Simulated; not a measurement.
# Li2B3As3: a trial structure relaxed, part 2 of 3

The task: take a trial cell of Li2B3As3 to zero force and stress.

DFT PBE, scalar-relativistic, plane waves, PAW.

### 4 Full relaxation

The end of the coarse run is made exact in the group found at a tolerance of 0.06 Å and reduced to its primitive cell.

File input.yaml:

```yaml
crystal:
  lattice:
    - [6.5653724516, 0.0, 0.0]
    - [-3.2826862258, 5.6857793284, 0.0]
    - [0.0, 0.0, 2.6921674217]
  atoms:
    - { symbol: Li, position: [0.3333333333, 0.6666666667, 0.5] }
    - { symbol: Li, position: [0.6666666667, 0.3333333333, 0.5] }
    - { symbol: B, position: [0.0, 0.3600800061, 0.0] }
    - { symbol: B, position: [0.6399199939, 0.6399199939, 0.0] }
    - { symbol: B, position: [0.3600800061, 0.0, 0.0] }
    - { symbol: As, position: [0.6959437426, 0.0, 0.0] }
    - { symbol: As, position: [0.3040562574, 0.3040562574, 0.0] }
    - { symbol: As, position: [0.0, 0.6959437426, 0.0] }
basis:
  ecutwfc: 420
kpoints:
  mp_grid: { grid: [6, 6, 14] }
hamiltonian:
  xc: pbe
scf:
  occupations: { method: gaussian, width: 0.1 }
output:
  forces: true
  stress: true
  eigenvalues: true
relax:
  adjacent_minimum: "off"
  f_tol: 0.01
  max_steps: 80
  cell: { stress_tol: 0.05 }
```

The run is started by

```
$ dft run input.yaml --threads 1 --pin off --max-ram 2048MiB --backend cpu --events-out ev --progress --plain --runs-dir out
```

The log of the run:

```text
Warning: RAYON_NUM_THREADS=1 ignored (pool sized by the plan → 1); use --threads N
[... 10 set-up lines as earlier in the session ...]
Crystal: 8 atoms, lattice volume = 100.497 Å³
Basis set: ecut = 420 eV, 1941 PW (Γ), exchange–correlation on 90×90×36 points (8 copies of the dense FFT grid, shifted against one another)
Bands: 38, of which v1, the nominal top of the filled ones, is band 30 counted from 1 (29 counted from 0)
[... 1 set-up line as earlier in the session ...]
Space group: P-62m (ITA 189), of the structure as read, at distance tolerance 4.6e-5 Å
k-points: 56 of 504 (time reversal used)
[... 10 set-up lines as earlier in the session ...]
SCF iter   1: F=—  HF=-15441.124318 eV  |F-HF|=—  |Δ(HF+E_count)|=         —  Δρ=3.20e-3  dr2=1.38e-2  ethr=1.77e-3  ⟨swp⟩=7.1  Hψ=8921  notcnv=0  defer=5
preconditioner: auto → Kerker (q_TF=auto, 2.504 Å⁻¹)  [metal: Δε(μ)=0.009 eV  Ē_g=9.202 eV  σ=0.100 eV  W_gap=0.05  n_scr=20 (ndim 8)  ℏωp=18.9 eV  f_vac=0.003  D(μ)=3.68/eV (n_scr^D=20)]
SCF iter   2: F=—  HF=-15441.123060 eV  |F-HF|=—  |Δ(HF+E_count)|=   1.26e-3  Δρ=2.06e-3  dr2=6.91e-3  ethr=2.30e-5  ⟨swp⟩=1.0  Hψ=2577  notcnv=0  defer=10
SCF iter   3: F=—  HF=-15441.122481 eV  |F-HF|=—  |Δ(HF+E_count)|=   5.79e-4  Δρ=5.44e-4  dr2=7.76e-4  ethr=1.15e-5  ⟨swp⟩=2.0  Hψ=3513  notcnv=0  defer=10
SCF iter   4: F=—  HF=-15441.121964 eV  |F-HF|=—  |Δ(HF+E_count)|=   5.17e-4  Δρ=3.94e-4  dr2=4.03e-4  ethr=1.29e-6  ⟨swp⟩=2.2  Hψ=3272  notcnv=0  defer=10
SCF iter   5: F=—  HF=-15441.121926 eV  |F-HF|=—  |Δ(HF+E_count)|=   3.78e-5  Δρ=1.68e-4  dr2=3.39e-5  ethr=6.71e-7  ⟨swp⟩=2.0  Hψ=3584  notcnv=0  defer=10
SCF iter   6: F=—  HF=-15441.121872 eV  |F-HF|=—  |Δ(HF+E_count)|=   5.39e-5  Δρ=5.81e-5  dr2=5.88e-6  ethr=5.66e-8  ⟨swp⟩=2.0  Hψ=3577  notcnv=0  defer=10
SCF iter   7: F=—  HF=-15441.121921 eV  |F-HF|=—  |Δ(HF+E_count)|=   4.84e-5  Δρ=1.91e-5  dr2=7.47e-7  ethr=9.79e-9  ⟨swp⟩=2.0  Hψ=3580  notcnv=0  defer=10
SCF iter   8: F=-15441.121921 eV  HF=-15441.121921 eV  |F-HF|=8.64e-9  |Δ(HF+E_count)|=   2.86e-8  Δρ=5.22e-6  dr2=3.80e-8  ethr=1.67e-10  ⟨swp⟩=7.0  Hψ=9508  notcnv=0
SCF 1 converged in 8 iterations: F = -15441.121921 eV  dr2 = 3.80e-8
relax step   1: F+E_penalty+E_count = -15441.12192087 eV  Δ(F+E_penalty+E_count) = +0.000e0 eV  max|allowed force component| = 1.310e-2 eV/Å  Δτ_max = 0.0000 Å  P = +0.193 GPa  Ω = 100.497 Å³  (8 SCF iters, dr2 threshold 1.00e-7 eV, accepted)
Crystal: 8 atoms, lattice volume = 101.793 Å³
Basis set: ecut = 420 eV, 1989 PW (Γ), exchange–correlation on 90×90×36 points (8 copies of the dense FFT grid, shifted against one another)
[... 2 set-up lines as earlier in the session ...]
iter 1 solved again at ethr=4.03e-6 eV; its pass at ethr=3.10e-3 eV (dr2=2.42e-3 eV) is discarded
SCF iter   1: F=—  HF=-15441.174701 eV  |F-HF|=—  |Δ(HF+E_count)|=         —  Δρ=1.46e-3  dr2=2.42e-3  ethr=4.03e-6  ⟨swp⟩=1.6  Hψ=11509  notcnv=0
preconditioner: auto → Kerker (q_TF=auto, 2.498 Å⁻¹)  [metal: Δε(μ)=0.019 eV  Ē_g=9.137 eV  σ=0.100 eV  W_gap=0.11  n_scr=20 (ndim 8)  ℏωp=18.8 eV  f_vac=0.002  D(μ)=2.30/eV (n_scr^D=12)]
SCF iter   2: F=—  HF=-15441.174543 eV  |F-HF|=—  |Δ(HF+E_count)|=   1.58e-4  Δρ=9.46e-4  dr2=1.16e-3  ethr=4.03e-6  ⟨swp⟩=1.0  Hψ=2128  notcnv=0
SCF iter   3: F=—  HF=-15441.174400 eV  |F-HF|=—  |Δ(HF+E_count)|=   1.42e-4  Δρ=1.55e-4  dr2=3.39e-5  ethr=1.94e-6  ⟨swp⟩=2.0  Hψ=2588  notcnv=0
SCF iter   4: F=—  HF=-15441.174442 eV  |F-HF|=—  |Δ(HF+E_count)|=   4.19e-5  Δρ=1.09e-4  dr2=1.44e-5  ethr=5.66e-8  ⟨swp⟩=2.0  Hψ=3623  notcnv=0
SCF iter   5: F=—  HF=-15441.174444 eV  |F-HF|=—  |Δ(HF+E_count)|=   1.60e-6  Δρ=2.67e-5  dr2=1.85e-6  ethr=2.39e-8  ⟨swp⟩=2.4  Hψ=2995  notcnv=0
SCF iter   6: F=-15441.174444 eV  HF=-15441.174444 eV  |F-HF|=3.46e-8  |Δ(HF+E_count)|=   9.79e-8  Δρ=7.72e-6  dr2=1.78e-7  ethr=1.33e-9  ⟨swp⟩=5.3  Hψ=8601  notcnv=0
the search or the solves at the SCF's close seem to have found levels that the self-consistency loop had missed (the run counts 3). By its estimate they hold under 1e-12 electrons; where the run keeps them, the occupations were computed again with them
SCF 2 converged in 6 iterations: F = -15441.174444 eV  dr2 = 1.78e-7
relax step   2: F+E_penalty+E_count = -15441.17444403 eV  Δ(F+E_penalty+E_count) = -5.252e-2 eV  max|allowed force component| = 9.929e-2 eV/Å  Δτ_max = 0.0040 Å  P = -0.908 GPa  Ω = 101.793 Å³  energy of the carried Pulay correction = -6.050e-4 eV  (6 SCF iters, dr2 threshold 8.00e-7 eV, accepted)
Crystal: 8 atoms, lattice volume = 100.890 Å³
Basis set: ecut = 420 eV, 1965 PW (Γ), exchange–correlation on 90×90×36 points (8 copies of the dense FFT grid, shifted against one another)
iter 1 solved again at ethr=7.52e-5 eV; its pass at ethr=3.10e-3 eV (dr2=4.51e-2 eV) is discarded
SCF iter   1: F=—  HF=-15441.311284 eV  |F-HF|=—  |Δ(HF+E_count)|=         —  Δρ=6.13e-3  dr2=4.56e-2  ethr=7.52e-5  ⟨swp⟩=2.0  Hψ=11567  notcnv=0
preconditioner: auto → Kerker (q_TF=auto, 2.502 Å⁻¹)  [metal: Δε(μ)=0.010 eV  Ē_g=9.299 eV  σ=0.100 eV  W_gap=0.05  n_scr=32 (ndim 8)  ℏωp=18.9 eV  f_vac=0.002  D(μ)=2.71/eV (n_scr^D=14)]
SCF iter   2: F=—  HF=-15441.302663 eV  |F-HF|=—  |Δ(HF+E_count)|=   8.62e-3  Δρ=3.39e-3  dr2=1.34e-2  ethr=7.52e-5  ⟨swp⟩=1.8  Hψ=2246  notcnv=0
SCF iter   3: F=—  HF=-15441.300043 eV  |F-HF|=—  |Δ(HF+E_count)|=   2.62e-3  Δρ=7.42e-4  dr2=7.36e-4  ethr=2.23e-5  ⟨swp⟩=2.1  Hψ=2841  notcnv=0
SCF iter   4: F=—  HF=-15441.299969 eV  |F-HF|=—  |Δ(HF+E_count)|=   7.40e-5  Δρ=3.34e-4  dr2=1.92e-4  ethr=1.23e-6  ⟨swp⟩=2.2  Hψ=3457  notcnv=0
SCF iter   5: F=—  HF=-15441.299887 eV  |F-HF|=—  |Δ(HF+E_count)|=   8.17e-5  Δρ=1.46e-4  dr2=2.68e-5  ethr=3.20e-7  ⟨swp⟩=2.0  Hψ=3680  notcnv=0
SCF iter   6: F=—  HF=-15441.299895 eV  |F-HF|=—  |Δ(HF+E_count)|=   7.36e-6  Δρ=3.74e-5  dr2=1.92e-6  ethr=4.47e-8  ⟨swp⟩=2.0  Hψ=3698  notcnv=0
SCF iter   7: F=-15441.299895 eV  HF=-15441.299895 eV  |F-HF|=8.53e-8  |Δ(HF+E_count)|=   2.03e-7  Δρ=1.10e-5  dr2=3.70e-7  ethr=1.33e-9  ⟨swp⟩=6.3  Hψ=9436  notcnv=0
the search or the solves at the SCF's close seem to have found levels that the self-consistency loop had missed (the run counts 2). By its estimate they hold under 1e-12 electrons; where the run keeps them, the occupations were computed again with them
SCF 3 converged in 7 iterations: F = -15441.299895 eV  dr2 = 3.70e-7
relax step   3: F+E_penalty+E_count = -15441.29989455 eV  Δ(F+E_penalty+E_count) = -1.255e-1 eV  max|allowed force component| = 2.123e-1 eV/Å  Δτ_max = 0.0237 Å  P = +0.735 GPa  Ω = 100.890 Å³  energy of the carried Pulay correction = -1.844e-4 eV  (7 SCF iters, dr2 threshold 8.00e-7 eV, accepted)
[... from here on, the SCF cycles and remarks between the steps are left out ...]
relax step   4: F+E_penalty+E_count = -15441.69462586 eV  Δ(F+E_penalty+E_count) = -3.947e-1 eV  max|allowed force component| = 2.406e-1 eV/Å  Δτ_max = 0.0541 Å  P = +0.319 GPa  Ω = 102.455 Å³  energy of the carried Pulay correction = -9.107e-4 eV  (6 SCF iters, dr2 threshold 8.00e-7 eV, accepted)
relax step   5: F+E_penalty+E_count = -15442.40569207 eV  Δ(F+E_penalty+E_count) = -7.111e-1 eV  max|allowed force component| = 2.657e-1 eV/Å  Δτ_max = 0.0290 Å  P = +1.546 GPa  Ω = 102.157 Å³  energy of the carried Pulay correction = -7.734e-4 eV  (8 SCF iters, dr2 threshold 8.00e-7 eV, accepted)
relax step   6: F+E_penalty+E_count = -15443.06538184 eV  Δ(F+E_penalty+E_count) = -6.597e-1 eV  max|allowed force component| = 2.552e-1 eV/Å  Δτ_max = 0.0233 Å  P = +5.160 GPa  Ω = 101.186 Å³  energy of the carried Pulay correction = -3.226e-4 eV  (8 SCF iters, dr2 threshold 8.00e-7 eV, accepted)
relax step   7: F+E_penalty+E_count = -15443.47705003 eV  Δ(F+E_penalty+E_count) = -4.117e-1 eV  max|allowed force component| = 5.538e-2 eV/Å  Δτ_max = 0.0279 Å  P = +5.157 GPa  Ω = 103.485 Å³  energy of the carried Pulay correction = -1.383e-3 eV  (6 SCF iters, dr2 threshold 8.00e-7 eV, accepted)
relax step   8: F+E_penalty+E_count = -15443.68377885 eV  Δ(F+E_penalty+E_count) = -2.067e-1 eV  max|allowed force component| = 9.289e-2 eV/Å  Δτ_max = 0.0154 Å  P = +1.655 GPa  Ω = 108.056 Å³  energy of the carried Pulay correction = -3.421e-3 eV  (5 SCF iters, dr2 threshold 8.00e-7 eV, accepted)
relax step   9: F+E_penalty+E_count = -15443.72233974 eV  Δ(F+E_penalty+E_count) = -3.856e-2 eV  max|allowed force component| = 1.529e-1 eV/Å  Δτ_max = 0.0100 Å  P = -0.023 GPa  Ω = 110.631 Å³  energy of the carried Pulay correction = -4.531e-3 eV  (5 SCF iters, dr2 threshold 8.00e-7 eV, accepted)
relax step  10: F+E_penalty+E_count = -15443.72383281 eV  Δ(F+E_penalty+E_count) = -1.493e-3 eV  max|allowed force component| = 1.762e-2 eV/Å  Δτ_max = 0.0087 Å  P = +0.010 GPa  Ω = 110.675 Å³  energy of the carried Pulay correction = -4.550e-3 eV  (4 SCF iters, dr2 threshold 8.00e-7 eV, accepted)
relax step  11: F+E_penalty+E_count = -15443.72386590 eV  Δ(F+E_penalty+E_count) = -3.309e-5 eV  max|allowed force component| = 6.322e-4 eV/Å  Δτ_max = 0.0006 Å  P = +0.003 GPa  Ω = 110.667 Å³  energy of the carried Pulay correction = -4.546e-3 eV  (4 SCF iters, dr2 threshold 1.94e-8 eV, accepted)
relax step  12: F+E_penalty+E_count = -15444.09687210 eV  Δ(F+E_penalty+E_count) = -3.730e-1 eV  max|allowed force component| = 9.382e-4 eV/Å  Δτ_max = 0.0000 Å  P = +2.905 GPa  Ω = 110.667 Å³  stress off target by 8.06e0 GPa  SCF on the basis re-selected at this cell (its energy is not comparable with the rows above)  (7 SCF iters)
relax step  13: F+E_penalty+E_count = -15444.25868846 eV  Δ(F+E_penalty+E_count) = -1.618e-1 eV  max|allowed force component| = 3.159e-2 eV/Å  Δτ_max = 0.0023 Å  P = +1.781 GPa  Ω = 114.607 Å³  energy of the carried Pulay correction = -2.032e-3 eV  (5 SCF iters, dr2 threshold 8.00e-7 eV, accepted)
relax step  14: F+E_penalty+E_count = -15444.35784695 eV  Δ(F+E_penalty+E_count) = -9.916e-2 eV  max|allowed force component| = 6.594e-3 eV/Å  Δτ_max = 0.0065 Å  P = +0.936 GPa  Ω = 118.600 Å³  energy of the carried Pulay correction = -4.030e-3 eV  (6 SCF iters, dr2 threshold 8.00e-7 eV, accepted)
relax step  15: F+E_penalty+E_count = -15444.39837730 eV  Δ(F+E_penalty+E_count) = -4.053e-2 eV  max|allowed force component| = 6.591e-3 eV/Å  Δτ_max = 0.0033 Å  P = +0.335 GPa  Ω = 122.407 Å³  energy of the carried Pulay correction = -5.885e-3 eV  (6 SCF iters, dr2 threshold 8.00e-7 eV, accepted)
relax step  16: F+E_penalty+E_count = -15444.40021422 eV  Δ(F+E_penalty+E_count) = -1.837e-3 eV  max|allowed force component| = 1.879e-3 eV/Å  Δτ_max = 0.0005 Å  P = +0.038 GPa  Ω = 123.593 Å³  energy of the carried Pulay correction = -6.445e-3 eV  (4 SCF iters, dr2 threshold 8.00e-7 eV, accepted)
relax step  17: F+E_penalty+E_count = -15444.40017583 eV  Δ(F+E_penalty+E_count) = +3.839e-5 eV  max|allowed force component| = 4.952e-4 eV/Å  Δτ_max = 0.0002 Å  P = -0.000 GPa  Ω = 123.732 Å³  energy of the carried Pulay correction = -6.510e-3 eV  (5 SCF iters, dr2 threshold 1.00e-8 eV, accepted)
relax step  18: F+E_penalty+E_count = -15444.41788507 eV  Δ(F+E_penalty+E_count) = -1.771e-2 eV  max|allowed force component| = 6.039e-4 eV/Å  Δτ_max = 0.0000 Å  P = +0.165 GPa  Ω = 123.732 Å³  stress off target by 3.90e-1 GPa  SCF on the basis re-selected at this cell (its energy is not comparable with the rows above)  (6 SCF iters)
relax step  19: F+E_penalty+E_count = -15444.41859411 eV  Δ(F+E_penalty+E_count) = -7.090e-4 eV  max|allowed force component| = 4.959e-3 eV/Å  Δτ_max = 0.0005 Å  P = +0.024 GPa  Ω = 124.538 Å³  energy of the carried Pulay correction = -3.702e-4 eV  (4 SCF iters, dr2 threshold 3.80e-7 eV, accepted)
relax step  20: F+E_penalty+E_count = -15444.41843144 eV  Δ(F+E_penalty+E_count) = +1.627e-4 eV  max|allowed force component| = 3.661e-2 eV/Å  Δτ_max = 0.0030 Å  P = -0.000 GPa  Ω = 124.676 Å³  energy of the carried Pulay correction = -4.353e-4 eV  (5 SCF iters, dr2 threshold 7.17e-9 eV, rejected (line search))
relax step  21: F+E_penalty+E_count = -15444.41858031 eV  Δ(F+E_penalty+E_count) = +1.379e-5 eV  max|allowed force component| = 6.911e-4 eV/Å  Δτ_max = 0.0003 Å  P = +0.009 GPa  Ω = 124.605 Å³  energy of the carried Pulay correction = -4.020e-4 eV  (6 SCF iters, accepted)
iter 1 solved again at ethr=5.09e-8 eV; its pass at ethr=3.10e-3 eV (dr2=3.05e-5 eV) is discarded
SCF iter   1: F=—  HF=-15444.418984 eV  |F-HF|=—  |Δ(HF+E_count)|=         —  Δρ=1.96e-5  dr2=2.77e-8  ethr=5.09e-8  ⟨swp⟩=3.2  Hψ=14132  notcnv=0
SCF iter   2: F=—  HF=-15444.418994 eV  |F-HF|=—  |Δ(HF+E_count)|=   1.01e-5  Δρ=2.10e-6  dr2=6.13e-9  ethr=4.62e-11  ⟨swp⟩=2.9  Hψ=4109  notcnv=0
SCF iter   3: F=—  HF=-15444.418994 eV  |F-HF|=—  |Δ(HF+E_count)|=   2.32e-8  Δρ=1.22e-6  dr2=7.40e-10  ethr=1.02e-11  ⟨swp⟩=2.0  Hψ=3702  notcnv=0
SCF iter   4: F=-15444.418994 eV  HF=-15444.418994 eV  |F-HF|=5.37e-10  |Δ(HF+E_count)|=   1.37e-8  Δρ=2.59e-7  dr2=2.41e-11  ethr=1.00e-12  ⟨swp⟩=4.9  Hψ=9794  notcnv=0
SCF 22 converged in 4 iterations: F = -15444.418994 eV  dr2 = 2.41e-11
relax step  22: F+E_penalty+E_count = -15444.41899401 eV  Δ(F+E_penalty+E_count) = -4.137e-4 eV  max|allowed force component| = 6.908e-4 eV/Å  Δτ_max = 0.0000 Å  P = +0.009 GPa  Ω = 124.605 Å³  stress off target by 3.20e-2 GPa  SCF on the basis re-selected at this cell (its energy is not comparable with the rows above)  (4 SCF iters)
basis re-selected at this cell: Δ(F+E_penalty+E_count) = -4.137e-4 eV, ΔP = -0.000 GPa vs the last step (what re-selecting the basis moved, of the pressure what is left beyond the Pulay correction that the steps carried, after the strain that the cell walked since its last selection, with what the two solves' SCF thresholds leave and, on support functions, any second-order correction that the steps lacked; it is no measure of the basis error at this ecutwfc). This SCF's stress stands 3.20e-2 GPa from its target on what of the cell is left free (relax.cell.stress_tol is 5.00e-2 GPa) and its largest allowed force component is 6.91e-4 eV/Å (relax.f_tol is 1.00e-2 eV/Å): within both
SCF converged after 4 iterations
Free energy (F): -15444.418994 eV
Harris-Foulkes:  -15444.418994 eV  (|F-HF|=5.37e-10)
Internal energy: -15444.411296 eV  (E = F + TS)
E sigma→0 (E₀):  -15444.415145 eV
Entropy (-TS):   -0.007698 eV (-0.962 meV/atom)
Fermi energy:    8.372701 eV
--- Per-component energies (eV) ---
  E_band       = -988.222877
  E_kinetic    = 497.043638
  E_local      = -6619.845567  (includes V_loc(G=0)·N_el)
  E_nonlocal   = -2040.066068
  E_hartree    = 3449.002309
  E_xc         = -353.277880
  E_vxc        = -377.377061  (∫ρ·V_xc dr)
  E_paw        = -5788.689736  (= ΣΔE_a)
  E_vpaw       = 654.017193  (= ΣTr[D̂ρ^β])
  E_aug_tail   = 0.000060  (compensation charges beyond the density's cutoff)
  E_ewald      = -4588.578051
  E_smearing   = -0.007698  (= −TS)
  E_closure    = 0.000000  (closes the sum)
  Σ components = -15444.418994   (vs F -15444.418994, Δ=0.00e0)
--- Forces (eV/Å), atoms counted from 1 ---
  atom   1  Li    -0.00000000     0.00000000    -0.00000000
  atom   2  Li    -0.00000000    -0.00000000    -0.00000000
  atom   3  B     -0.00005487     0.00009504    -0.00000000
  atom   4  B     -0.00005487    -0.00009504    -0.00000000
  atom   5  B      0.00010975    -0.00000000    -0.00000000
  atom   6  As    -0.00069083    -0.00000000    -0.00000000
  atom   7  As     0.00034542     0.00059828    -0.00000000
  atom   8  As     0.00034542    -0.00059828    -0.00000000
  max |Σ_I F_I| component: 1.23e-17 eV/Å
--- Stress (GPa, compression-positive) ---
       -0.002717      -0.000000       0.000000
        0.000000      -0.002717      -0.000000
        0.000000      -0.000000       0.032018
  P = ⅓ Tr σ = 0.0089 GPa (0.089 kbar)
--- Band table (eV; the first three rows and the last of 56) ---
  k-point 0: bands = ["-39.3701", "-39.3677", "-28.6700", "-28.6700", "-28.6623", "-28.6623", "-28.6603", "-28.6587", "-28.6299", "-28.6234", "-28.6234", "-28.6154", "-28.6147", "-28.6147", "-28.6086", "-28.6075", "-28.6075", "-7.1145", "-4.3004", "-4.3004", "-1.2054", "-1.2054", "0.5114", "0.7796", "3.2938", "5.2226", "5.2226", "7.2025", "7.2025", "8.0302", "8.0302", "9.3081", "10.0087", "10.8643", "10.8643", "11.7064", "11.7064", "12.0749"]
  k-point 1: bands = ["-39.3701", "-39.3677", "-28.6700", "-28.6700", "-28.6623", "-28.6623", "-28.6603", "-28.6587", "-28.6299", "-28.6234", "-28.6234", "-28.6154", "-28.6147", "-28.6147", "-28.6086", "-28.6075", "-28.6075", "-7.1058", "-4.2908", "-4.2908", "-1.1941", "-1.1941", "0.5128", "0.7852", "3.1776", "5.2269", "5.2269", "7.0375", "7.0375", "7.9091", "7.9091", "9.5233", "10.0266", "10.8933", "10.8933", "11.9269", "11.9269", "12.0066"]
  k-point 2: bands = ["-39.3701", "-39.3676", "-28.6700", "-28.6700", "-28.6623", "-28.6623", "-28.6603", "-28.6587", "-28.6298", "-28.6233", "-28.6233", "-28.6154", "-28.6147", "-28.6147", "-28.6086", "-28.6075", "-28.6075", "-7.0815", "-4.2637", "-4.2637", "-1.1620", "-1.1620", "0.5167", "0.8007", "2.8809", "5.2388", "5.2388", "6.6365", "6.6365", "7.6043", "7.6043", "10.0123", "10.1816", "10.9628", "10.9628", "11.8313", "12.4540", "12.4540"]
  k-point 55: bands = ["-39.3687", "-39.3687", "-28.6690", "-28.6680", "-28.6680", "-28.6604", "-28.6604", "-28.6587", "-28.6245", "-28.6245", "-28.6245", "-28.6161", "-28.6143", "-28.6143", "-28.6087", "-28.6087", "-28.6070", "-5.5424", "-5.5424", "-5.4498", "0.2460", "0.2460", "0.3771", "3.0724", "3.0724", "3.1737", "3.5509", "3.6633", "3.6633", "8.6397", "8.8086", "8.8086", "9.0160", "9.0160", "9.5687", "14.2231", "14.6883", "14.6883"]
--- Relaxed structure (19 steps of the walk, 18 accepted, 3 SCFs on fresh bases) ---
  F+E_penalty+E_count = -15444.41899401 eV   max|allowed force component| = 6.908e-4 eV/Å   (the final SCF, on the basis selected at the relaxed cell)
  cell:  # Å, volume = 124.6054 Å³
    - [5.921329518869863, 0.0, 0.0]
    - [-2.9606647594349313, 5.128021787519989, 0.0]
    - [0.0, 0.0, 4.10362735703124]
  atoms:
    - { symbol: Li, position: [0.33333333333333337, 0.6666666666666669, 0.5000000000000001] }
    - { symbol: Li, position: [0.666666666666667, 0.33333333333333337, 0.5000000000000001] }
    - { symbol: B, position: [5.551115123125783e-17, 0.3368708479723538, 0.0] }
    - { symbol: B, position: [0.6631291520276463, 0.6631291520276463, 0.0] }
    - { symbol: B, position: [0.33687084797235367, -1.5284726221129481e-19, 0.0] }
    - { symbol: As, position: [0.6712413149798641, -1.5284726221129481e-19, 0.0] }
    - { symbol: As, position: [0.32875868502013605, 0.32875868502013605, 0.0] }
    - { symbol: As, position: [0.0, 0.6712413149798641, 0.0] }
```

Run time: 4.5 min. Hardware: 1 thread of Intel Xeon 6975P-C (Granite Rapids), shared host; peak memory 0.56 GiB.

Relaxation path:

```
step  energy from step 1 (eV/cell)  largest force component (eV/Å)  pressure (GPa)  volume (Å³)
   1                        0.0000                          0.0131            0.19       100.50
   2                       -0.0525                          0.0993           -0.91       101.79
   3                       -0.1780                          0.2123            0.73       100.89
   4                       -0.5727                          0.2406            0.32       102.45
   5                       -1.2838                          0.2657            1.55       102.16
   6                       -1.9435                          0.2552            5.16       101.19
   7                       -2.3551                          0.0554            5.16       103.48
   8                       -2.5619                          0.0929            1.66       108.06
   9                       -2.6004                          0.1529           -0.02       110.63
  10                       -2.6019                          0.0176            0.01       110.68
  11                       -2.6019                          0.0006            0.00       110.67
  12                       -2.9750                          0.0009            2.90       110.67
  13                       -3.1368                          0.0316            1.78       114.61
  14                       -3.2359                          0.0066            0.94       118.60
  15                       -3.2765                          0.0066            0.33       122.41
  16                       -3.2783                          0.0019            0.04       123.59
  17                       -3.2783                          0.0005            0.00       123.73
  18                       -3.2960                          0.0006            0.16       123.73
  19                       -3.2967                          0.0050            0.02       124.54
  20                       -3.2965                          0.0366            0.00       124.68
  21                       -3.2967                          0.0007            0.01       124.61
  22                       -3.2971                          0.0007            0.01       124.61
```

Step 1 is the start. Steps 12, 18, 22 each repeat the geometry before them on a plane-wave basis chosen anew, so the energy can jump there without any move. Step 20 was tried and not accepted.

|  | before | after | change |
| --- | --- | --- | --- |
| a (Å) | 6.565 | 5.921 | -9.8 % |
| b (Å) | 6.565 | 5.921 | -9.8 % |
| c (Å) | 2.692 | 4.104 | +52.4 % |
| volume (Å³/atom) | 12.56 | 15.58 | +24.0 % |
| shortest distance (Å) | 2.203 | 1.971 | -10.5 % |
| space group (0.01 Å) | P-62m | P-62m | same |

Forces and stress were held to the start's 12 operations: a distortion of lower symmetry was not tested.

(Continued in part 3 of 3.)
